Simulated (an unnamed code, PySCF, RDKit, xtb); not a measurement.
# GePNH6O: from the formula to a structure, part 3 of 3

Given the formula GePNH6O and nothing else, which arrangement of the atoms is the most stable in the gas at 400 K, and what are its properties?

xtb, the unnamed code and PySCF; isolated molecules. The steps go on from the part before.

### Step 16. Electronic excitations (TD-PBE0/def2-SVPD)

An in-house driver calls PySCF's response routines at TD-PBE0/def2-SVPD; it has no typed input.

Output:

```text
coarse grid: 38960 points
cycle   1  E = -2550.8506113806  dE = -4.124e-01  |g| = 8.342e-01  |ddm| = 3.613e+00
cycle   2  E = -2550.4987940616  dE =  3.518e-01  |g| = 1.549e+00  |ddm| = 2.811e+00
cycle   3  E = -2550.9692012575  dE = -4.704e-01  |g| = 1.931e-01  |ddm| = 1.871e+00
cycle   4  E = -2550.9755702371  dE = -6.369e-03  |g| = 6.456e-02  |ddm| = 2.956e-01
cycle   5  E = -2550.9762950927  dE = -7.249e-04  |g| = 2.126e-02  |ddm| = 1.021e-01
cycle   6  E = -2550.9763895481  dE = -9.446e-05  |g| = 2.805e-03  |ddm| = 2.490e-02
cycle   7  E = -2550.9763910768  dE = -1.529e-06  |g| = 3.979e-04  |ddm| = 5.502e-03
final grid: 79400 points
cycle   8  E = -2550.9763614155  dE = -6.462e-08  |g| = 3.270e-04  |ddm| = 3.656e-03
cycle   9  E = -2550.9763614074  dE =  8.077e-09  |g| = 4.005e-04  |ddm| = 1.178e-03
cycle  10  E = -2550.9763614431  dE = -3.571e-08  |g| = 1.162e-04  |ddm| = 6.346e-04
cycle  11  E = -2550.9763614456  dE = -2.505e-09  |g| = 1.481e-05  |ddm| = 1.160e-04
cycle  12  E = -2550.9763614457  dE = -4.911e-11  |g| = 3.184e-06  |ddm| = 2.003e-05
converged SCF energy = -2550.9763614457

Static polarisability (au): isotropic 70.075, principal 62.219 63.647 84.360

Singlet excitations
state   eV       nm        f      main configurations
  1   5.3977    229.7   0.04445   H->L 0.96
  2   6.3016    196.8   0.02223   H->L+1 0.94
  3   6.5460    189.4   0.10435   H->L+2 0.89
  4   6.5872    188.2   0.00067   H-2->L 0.97
  5   6.9071    179.5   0.08356   H-1->L 0.55, H-1->L+1 0.36
  6   7.0897    174.9   0.01817   H-1->L+1 0.50, H-1->L 0.39
  7   7.2241    171.6   0.01360   H->L+4 0.67, H->L+5 0.19
  8   7.2418    171.2   0.07733   H->L+3 0.93

Triplet excitations (Tamm-Dancoff, eV): 4.4968 5.5697 6.0564
```

The roots found:

| excited state | energy (eV) | strength |
| --- | --- | --- |
| 1 | 5.398 | 0.0445 |
| 2 | 6.302 | 0.0222 |
| 3 | 6.546 | 0.1043 |
| 4 | 6.587 | 0.0007 |
| 5 | 6.907 | 0.0836 |
| 6 | 7.090 | 0.0182 |
| 7 | 7.224 | 0.0136 |
| 8 | 7.242 | 0.0773 |

### Step 17. NMR shieldings (GIAO PBE0/pcSseg-1)

An in-house driver calls PySCF's response routines at GIAO PBE0/pcSseg-1; it has no typed input.

Output:

```text
coarse grid: 38960 points
cycle   1  E = -2551.0173612335  dE = -4.465e-01  |g| = 1.170e+00  |ddm| = 2.933e+00
cycle   2  E = -2550.6462892513  dE =  3.711e-01  |g| = 1.776e+00  |ddm| = 1.869e+00
cycle   3  E = -2551.1593818641  dE = -5.131e-01  |g| = 3.292e-01  |ddm| = 1.482e+00
cycle   4  E = -2551.1776261197  dE = -1.824e-02  |g| = 9.205e-02  |ddm| = 2.600e-01
cycle   5  E = -2551.1786980043  dE = -1.072e-03  |g| = 2.880e-02  |ddm| = 7.110e-02
cycle   6  E = -2551.1788710584  dE = -1.731e-04  |g| = 6.326e-03  |ddm| = 2.196e-02
cycle   7  E = -2551.1788771576  dE = -6.099e-06  |g| = 8.600e-04  |ddm| = 4.641e-03
final grid: 79400 points
cycle   8  E = -2551.1788517852  dE = -6.451e-08  |g| = 7.925e-04  |ddm| = 1.914e-03
cycle   9  E = -2551.1788517664  dE =  1.881e-08  |g| = 9.267e-04  |ddm| = 1.617e-03
cycle  10  E = -2551.1788519073  dE = -1.409e-07  |g| = 1.541e-04  |ddm| = 7.876e-04
cycle  11  E = -2551.1788519120  dE = -4.775e-09  |g| = 4.009e-05  |ddm| = 1.496e-04
cycle  12  E = -2551.1788519123  dE = -2.383e-10  |g| = 4.171e-06  |ddm| = 2.250e-05
converged SCF energy = -2551.1788519123

GIAO shielding tensors (ppm)
atom      isotropic    diamagn.    paramagn.     s11        s22        s33       span
  0 Ge    1306.155    2758.601   -1452.445   1182.542   1290.601   1445.323    262.781
  1 N      230.326     318.948     -88.623    199.787    233.829    257.361     57.574
  2 O      350.606     402.803     -52.197    275.540    354.574    421.704    146.164
  3 P      316.878     964.769    -647.891    109.802    270.153    570.680    460.879
  4 H       30.205      29.982       0.223     23.215     25.997     41.404     18.190
  5 H       30.205      29.394       0.811     23.215     25.996     41.403     18.188
  6 H       26.451      29.677      -3.226     20.187     22.141     37.025     16.838
  7 H       26.452      29.449      -2.998     20.189     22.142     37.024     16.835
  8 H       25.235      30.775      -5.540     20.349     23.890     31.465     11.116
  9 H       25.236      30.973      -5.738     20.349     23.891     31.467     11.118
```

Isotropic shieldings (absolute, not shifts):

| atoms | shielding (ppm) |
| --- | --- |
| Ge1 | 1306.2 |
| N2 | 230.3 |
| O3 | 350.6 |
| P4 | 316.9 |
| H5 | 30.21 |
| H6 | 30.20 |
| H7 | 26.45 |
| H8 | 26.45 |
| H9 | 25.23 |
| H10 | 25.24 |

### Step 18. The cation at the same geometry (PBE0/def2-TZVPD)

Contents of input.yaml:

```yaml
basis:
  gaussian: {orbitals: def2-TZVPD}
crystal:
  periodic: [false, false, false]
  atoms:
    - {symbol: Ge, position_ang: [0.399277, -1.442963, 1.304511]}
    - {symbol: "N", position_ang: [1.013658, -2.412927, 2.731846]}
    - {symbol: O, position_ang: [0.260802, 0.331631, 1.752780]}
    - {symbol: P, position_ang: [-0.267655, 1.492763, 0.688808]}
    - {symbol: H, position_ang: [1.946829, -2.152392, 3.038878]}
    - {symbol: H, position_ang: [0.395511, -2.400015, 3.538495]}
    - {symbol: H, position_ang: [1.413487, -1.521024, 0.157252]}
    - {symbol: H, position_ang: [-1.015502, -1.908229, 0.940016]}
    - {symbol: H, position_ang: [-1.438110, 0.853544, 0.142065]}
    - {symbol: H, position_ang: [0.500997, 1.161770, -0.484707]}
total_charge: 1
magnetization: {spin_polarized: true, initial_magnetization: 1}
hamiltonian: {xc: {name: PBE0}}
```

The run is started by

```
$ dft run input.yaml --threads 2 --pin off --max-ram 4350MiB --events-out events.jsonl --progress --plain --runs-dir runs
```

Output (excerpt; [...] marks lines left out):

```text
Warning: RAYON_NUM_THREADS=2 ignored (pool sized by the plan → 2); use --threads N
[... 2 set-up lines as earlier in the session ...]
[...]
1387 factors; their error is unknown
[...]
mean field -69420.94231733 eV, -2551.1725749571 hartree, gradient 7.0e-5 eV, S^2 0.760373; 2 other end points of the search recorded, 0 dependent functions left out
reference -69420.94235433 eV, -2551.1725763168 hartree; 34, 33 occupied and 194, 195 virtual orbitals, 1387 factors
Total energy: -69420.94235433 eV, -2551.1725763168 hartree
```

It took 20 s on 2 threads of Arm Neoverse V1, shared host; peak memory 0.86 GiB.

Difference from the parent: 9.08 eV.

### Step 19. The anion at the same geometry (PBE0/def2-TZVPD)

Contents of input.yaml:

```yaml
crystal:
  periodic: [false, false, false]
  atoms:
    - symbol: Ge
      position_ang: [0.399277, -1.442963, 1.304511]
    - symbol: "N"
      position_ang: [1.013658, -2.412927, 2.731846]
    - symbol: O
      position_ang: [0.260802, 0.331631, 1.752780]
    - symbol: P
      position_ang: [-0.267655, 1.492763, 0.688808]
    - symbol: H
      position_ang: [1.946829, -2.152392, 3.038878]
    - symbol: H
      position_ang: [0.395511, -2.400015, 3.538495]
    - symbol: H
      position_ang: [1.413487, -1.521024, 0.157252]
    - symbol: H
      position_ang: [-1.015502, -1.908229, 0.940016]
    - symbol: H
      position_ang: [-1.438110, 0.853544, 0.142065]
    - symbol: H
      position_ang: [0.500997, 1.161770, -0.484707]
basis:
  gaussian:
    orbitals: def2-TZVPD
total_charge: -1
magnetization:
  spin_polarized: true
  initial_magnetization: 1
hamiltonian:
  xc: {name: PBE0}
scf:
  lower_state_search: off
```

The run is started by

```
$ dft run input.yaml --threads 2 --pin off --max-ram 4350MiB --events-out events.jsonl --progress --plain --runs-dir runs
```

Output (excerpt; [...] marks lines left out):

```text
Warning: RAYON_NUM_THREADS=2 ignored (pool sized by the plan → 2); use --threads N
[... 2 set-up lines as earlier in the session ...]
[...]
1387 factors; their error is unknown
[...]
mean field -69429.11569849 eV, -2551.4729411746 hartree, gradient 2.1e-6 eV, S^2 0.751928; 0 other end points of the search recorded, 0 dependent functions left out
reference -69429.11573911 eV, -2551.4729426674 hartree; 35, 34 occupied and 193, 194 virtual orbitals, 1387 factors
Total energy: -69429.11573911 eV, -2551.4729426674 hartree
Checks for a lower state left out: stability, starts, cluster_reference, orbital_swaps, neighbouring_geometries, increment
```

Run time: 13 s. Hardware: 2 threads of Arm Neoverse V1, shared host; peak memory 0.76 GiB.

Parent less the species with the added electron: -0.91 eV. The extra electron isn't bound at this geometry, so the number measures the basis, not the molecule.

### Step 20. The triplet at the same geometry (PBE0/def2-TZVPD)

input.yaml, as its differences from that of step 19:

```diff
@@ -1 +1,4 @@
+basis:
+  gaussian:
+    orbitals: def2-TZVPD
 crystal:
@@ -23,12 +26,7 @@
       position_ang: [0.500997, 1.161770, -0.484707]
-basis:
-  gaussian:
-    orbitals: def2-TZVPD
-total_charge: -1
+hamiltonian:
+  xc: pbe0
 magnetization:
   spin_polarized: true
-  initial_magnetization: 1
-hamiltonian:
-  xc: {name: PBE0}
-scf:
-  lower_state_search: off
+  initial_magnetization: 2
+total_charge: 0
```

The run is started by

```
$ dft run input.yaml --threads 2 --pin off --max-ram 4350MiB --events-out events.jsonl --progress --plain --runs-dir runs
```

Output (excerpt; [...] marks lines left out):

```text
Warning: RAYON_NUM_THREADS=2 ignored (pool sized by the plan → 2); use --threads N
[... 2 set-up lines as earlier in the session ...]
[...]
1387 factors; their error is unknown
[...]
mean field -69425.65603919 eV, -2551.3458010403 hartree, gradient 5.0e-5 eV, S^2 2.004859; 2 other end points of the search recorded, 0 dependent functions left out
reference -69425.65608180 eV, -2551.3458026063 hartree; 35, 33 occupied and 193, 195 virtual orbitals, 1387 factors
Total energy: -69425.65608180 eV, -2551.3458026063 hartree
```

It took 18 s on 2 threads of Arm Neoverse V1, shared host; peak memory 0.86 GiB.

It lies 4.36 eV above the singlet.

### Step 21. What came out

What follows sums up all 3 parts.

```
                                                      quantity                                                                                  value
                                        lowest structure found                                                           [NH2][GeH2][O]P, singlet, Cs
                                                 next finalist                                     N[P@H][O][GeH3], singlet, 0.6 kcal/mol higher in G
                     share at equilibrium, among the finalists                                                                                 61.0 %
                                                        funnel  123 starts, 113 minima at GFN2-xTB, 20 screening runs, 3 rescued, 6 relaxed, 3 ranked
harmonic wavenumbers, lowest and highest (PBE0-D3(BJ)/pcseg-1)                                                                       50 and 3654 cm⁻¹
                           rotational constants, same geometry                                                          0.4405, 0.05393, 0.05001 cm⁻¹
                               dipole moment (PBE0/def2-TZVPD)                                                                                 1.38 D
                                 HOMO energy (PBE0/def2-TZVPD)                                                                               -7.06 eV
                                 LUMO energy (PBE0/def2-TZVPD)                                                                               -0.47 eV
                               HOMO–LUMO gap (PBE0/def2-TZVPD)                                                                                6.60 eV
                         lowest excitation (TD-PBE0/def2-SVPD)                                                                    5.40 eV (f = 0.044)
                  strongest of the states computed, same level                                                                    6.55 eV (f = 0.104)
           lowest triplet excitation, same level, Tamm-Dancoff                                                                                4.50 eV
                                    vertical ionisation energy                                                                                9.08 eV
                                    vertical electron affinity                                     -0.91 eV (unbound: the value depends on the basis)
                                 vertical triplet less singlet                                                                               +4.36 eV
```

The search ends on `[NH2][GeH2][O]P`. Its margin of 0.6 kcal/mol is inside the likely error of CCSD(T)/def2-SVP + MP2/def2-TZVPP - MP2/def2-SVP with harmonic terms (about 1.5 kcal/mol), so the order of the first two is not settled. HF/def2-SVP already puts its bonding pattern lowest among the structures in one piece; PBE0-D3(BJ)/pcseg-1 and MP2/def2-SVP favour the singlet [NH3].[OH][Ge][PH2] ‡. 31 minima inside the window were never screened. The search is not exhaustive (a finite list of starts, one conformer a finalist), so a lower isomer can't be ruled out. Patterns outside the rules of the enumeration were met only by chance. The lowest isomer need not be the one that is made and kept in a bottle, which depends on barriers.

‡ marks the bonded skeleton alone, with all bonds drawn single: no Lewis structure was assigned that passes a check against the bond lengths.
